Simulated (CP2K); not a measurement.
# C2HCl2F3 (2,2-Dichloro-1,1,1-trifluoroethane): IPEA1-xTB

What is the energy difference between two shapes of C2HCl2F3 (2,2-Dichloro-1,1,1-trifluoroethane) at IPEA1-xTB? 

Program for the calculation: CP2K 2026.2.

2 further runs of the same task are left out: 1 that didn't finish, 1 set aside as unsound or not needed.

### Step 1. The system as given

C2HCl2F3: 8 atoms, total charge 0, spin state singlet. SMILES: `FC(F)(F)C(Cl)Cl`. Geometry: relaxed at GFN2-xTB.

Bond lengths: F1–C2 1.336 Å, C2–F3 1.336 Å, C2–F4 1.328 Å, C2–C5 1.533 Å, C5–Cl6 1.772 Å, C5–Cl7 1.773 Å, C5–H8 1.093 Å. Some angles: F1–C2–F3 106.7°, F1–C2–F4 107.5°, F1–C2–C5 110.9°, F3–C2–F4 107.5°, F3–C2–C5 110.9°, F4–C2–C5 113.0°, C2–C5–Cl6 108.9°, C2–C5–Cl7 108.9°, Cl6–C5–Cl7 111.4°, C2–C5–H8 109.4°.

### Step 2. Energy and forces at IPEA1-xTB

The input, gas.inp:

```
&GLOBAL
 PROJECT gas
 RUN_TYPE ENERGY_FORCE
 PRINT_LEVEL MEDIUM
&END GLOBAL

&FORCE_EVAL
 METHOD Quickstep
 &DFT
  &QS
   METHOD XTB
   EPS_DEFAULT 1.0E-10
   &XTB
    GFN_TYPE TBLITE
    &TBLITE
     METHOD IPEA1
    &END TBLITE
    CHECK_ATOMIC_CHARGES F
   &END XTB
  &END QS
  # cluster boundary conditions
  &POISSON
   PERIODIC NONE
   POISSON_SOLVER ANALYTIC
  &END POISSON
  # SCF settings
  &SCF
   SCF_GUESS ATOMIC
   EPS_SCF 1.0E-07
   MAX_SCF 150
   ADDED_MOS 2
   &DIAGONALIZATION
    ALGORITHM STANDARD
   &END DIAGONALIZATION
   &MIXING
    METHOD DIRECT_P_MIXING
    ALPHA 0.4
   &END MIXING
  &END SCF
  # extra output
  &PRINT
   &MOMENTS
    PERIODIC F
    REFERENCE COM
    MAX_MOMENT 1
   &END MOMENTS
   &MO ON
    ENERGIES T
    OCCUPATION_NUMBERS T
    NDIGITS 6
    &EACH
     QS_SCF 0
    &END EACH
    ADD_LAST NUMERIC
   &END MO
   &HIRSHFELD OFF
   &END HIRSHFELD
  &END PRINT
 &END DFT
 &SUBSYS
  # vacuum box
  &CELL
   ABC 13.3 12.9 12.6
   PERIODIC NONE
  &END CELL
  &COORD
   F      6.607365     5.018355     7.578925
   C      7.005355     5.622835     6.455475
   F      8.314965     5.386245     6.334735
   F      6.394925     5.022715     5.440455
   C      6.725635     7.129015     6.516655
   Cl     4.985035     7.381665     6.731935
   Cl     7.309365     7.881645     5.021075
   H      7.258825     7.562355     7.367255
  &END COORD
 &END SUBSYS
 # extra output
 &PRINT
  &FORCES ON
  &END FORCES
 &END PRINT
&END FORCE_EVAL
```

Run with:

```console
$ OMP_NUM_THREADS=1 cp2k.psmp gas.inp > gas.out
```

Output:

```text
CP2K| version string:                                       CP2K version 2026.2
[...]
 GLOBAL| Method name                                                        CP2K
[...]
 GLOBAL| Run type                                                   ENERGY_FORCE
[...]
                             - Atoms:                                          8
[...]
                             - Spherical basis functions:                     45
[...]
 Number of electrons:                                                         44
[...]
  *** SCF run converged in    19 steps ***
[...]
  Fermi energy:                                                -0.29336122736766
[...]
 TB_DIPOLE| Moment [Debye]          0.39731116       1.14770121       0.88044496
 TB_DIPOLE| Derivative [a.u.]       0.00000000       0.00000000       0.00000000
[...]
 ENERGY| Total FORCE_EVAL ( QS ) energy [hartree]            -30.358424832822347
 FORCES| Atomic forces [hartree/bohr]
 FORCES|   Atom     x               y               z               |f|
 FORCES|      1 -5.57087896E-03  1.36787876E-03  8.30249337E-03   1.00914410E-02
 FORCES|      2 -2.15529282E-03  1.44424826E-02  1.45212040E-03   1.46744419E-02
 FORCES|      3  8.83409233E-03  4.43735871E-03 -2.21024925E-03   1.01299823E-02
 FORCES|      4 -7.53360212E-03  6.17684006E-04 -1.01530071E-02   1.26578137E-02
 FORCES|      5 -4.88857155E-03  3.90765385E-04 -7.01015646E-03   8.55529795E-03
 FORCES|      6  3.10941284E-02 -5.07801029E-03 -8.15129233E-03   3.25434260E-02
 FORCES|      7 -1.43371422E-02 -1.49473211E-02  2.55091991E-02   3.28587172E-02
 FORCES|      8 -5.44273306E-03 -1.23083806E-03 -7.73910768E-03   9.54107401E-03
 FORCES| Sum    -7.11236625E-17 -1.46800974E-16  7.80625564E-17
 FORCES| Total atomic force                                       1.80839332E-16
[...]
```

It took 0.3 s on 1 thread of Arm Neoverse V1, shared host.

### Step 3. The distorted shape at the same level

The input, calc.inp:

```
&FORCE_EVAL
  METHOD Quickstep
  &DFT
    CHARGE 0
    MULTIPLICITY 1
    &QS
      METHOD XTB
      EPS_DEFAULT 1.0E-10
      &XTB
        GFN_TYPE TBLITE
        &TBLITE
          METHOD IPEA1
        &END TBLITE
        CHECK_ATOMIC_CHARGES F
      &END XTB
    &END QS
    &POISSON
      PERIODIC NONE
      POISSON_SOLVER ANALYTIC
    &END POISSON
    &SCF
      SCF_GUESS ATOMIC
      EPS_SCF 1.0E-07
      MAX_SCF 150
      ADDED_MOS 2
      &DIAGONALIZATION
        ALGORITHM STANDARD
      &END DIAGONALIZATION
      &MIXING
        METHOD DIRECT_P_MIXING
        ALPHA 0.4
      &END MIXING
    &END SCF
    &PRINT
      &MOMENTS
        PERIODIC F
        REFERENCE COM
        MAX_MOMENT 1
      &END MOMENTS
      &MO ON
        ENERGIES T
        OCCUPATION_NUMBERS T
        NDIGITS 6
        &EACH
          QS_SCF 0
        &END EACH
        ADD_LAST NUMERIC
      &END MO
      &HIRSHFELD OFF
      &END HIRSHFELD
    &END PRINT
  &END DFT
  &SUBSYS
    &CELL
      ABC [angstrom] 13.5 13.1 12.5
      PERIODIC NONE
    &END CELL
    &COORD
      F      6.705901     5.019677     7.504798
      C      7.131728     5.915495     6.478754
      F      8.477671     5.510978     6.354864
      F      6.507468     5.204738     5.352060
      C      6.883862     7.118288     6.579726
      Cl     5.022329     7.528596     6.789718
      Cl     7.508270     8.080323     4.995202
      H      7.305390     7.600101     7.330866
    &END COORD
  &END SUBSYS
  &PRINT
    &FORCES ON
    &END FORCES
  &END PRINT
&END FORCE_EVAL
&GLOBAL
  PROJECT_NAME calc
  RUN_TYPE ENERGY_FORCE
  PRINT_LEVEL MEDIUM
&END GLOBAL
```

Run with:

```console
$ OMP_NUM_THREADS=1 cp2k.psmp -i calc.inp -o calc.out
```

Output:

```text
CP2K| version string:                                       CP2K version 2026.2
[...]
 GLOBAL| Method name                                                        CP2K
[...]
 GLOBAL| Run type                                                   ENERGY_FORCE
[...]
                             - Atoms:                                          8
[...]
                             - Spherical basis functions:                     45
[...]
 Number of electrons:                                                         44
[...]
  *** SCF run converged in    20 steps ***
[...]
  Fermi energy:                                                -0.34690221644283
[...]
 TB_DIPOLE| Moment [Debye]          0.38758244       2.11796068       1.28602444
 TB_DIPOLE| Derivative [a.u.]       0.00000000       0.00000000       0.00000000
[...]
 ENERGY| Total FORCE_EVAL ( QS ) energy [hartree]            -30.229750688756479
 FORCES| Atomic forces [hartree/bohr]
 FORCES|   Atom     x               y               z               |f|
 FORCES|      1  3.65436666E-03  4.03657996E-02 -8.68388717E-03   4.14507186E-02
 FORCES|      2  5.91270031E-02 -4.18241132E-01 -5.70437133E-02   4.26234246E-01
 FORCES|      3 -2.98169199E-02  2.87732769E-02 -5.80986683E-04   4.14401704E-02
 FORCES|      4  1.75567340E-02  3.37910315E-02  2.19487757E-02   4.39524911E-02
 FORCES|      5 -1.38760255E-01  3.14245710E-01 -8.33150225E-02   3.53477252E-01
 FORCES|      6  6.48224015E-02 -2.04007635E-02 -1.27263457E-02   6.91382294E-02
 FORCES|      7 -2.51008921E-02 -3.91660481E-02  5.56857881E-02   7.25599139E-02
 FORCES|      8  4.85175619E-02  6.06321258E-02  8.47153915E-02   1.14921304E-01
 FORCES| Sum    -1.66533454E-16 -1.38777878E-17  1.52655666E-16
 FORCES| Total atomic force                                       2.26339869E-16
[...]
```

Wall time 0.3 s (1 thread of Arm Neoverse V1, shared host).

### Step 4. What came out

Level: IPEA1-xTB.

```
                                                  quantity         value
                                 first shape: total energy  -30.35842 Eh
    first shape: dipole moment (from atomic charges alone)        1.50 D
                                  first shape: HOMO energy     -13.20 eV
                                  first shape: LUMO energy      -7.10 eV
                                first shape: HOMO–LUMO gap       6.09 eV
                     first shape: largest force on an atom    1.690 eV/Å
                             distorted shape: total energy  -30.22975 Eh
distorted shape: dipole moment (from atomic charges alone)        2.51 D
                              distorted shape: HOMO energy     -13.50 eV
                              distorted shape: LUMO energy      -8.56 eV
                            distorted shape: HOMO–LUMO gap       4.94 eV
                 distorted shape: largest force on an atom   21.918 eV/Å
                    energy change with the atoms displaced      3.501 eV
```

With the atoms displaced the energy rises by 3.50 eV (81 kcal/mol). The first shape isn't relaxed at this level, so the change isn't measured from a minimum. The largest force (first shape) is 1.69 eV/Å: the shape isn't a stationary point for this species at this level. The dipole (first shape) comes from point charges on the atoms alone, without atomic dipoles, so it is partial. The dipole (distorted shape) comes from point charges on the atoms alone, without atomic dipoles, so it is partial.
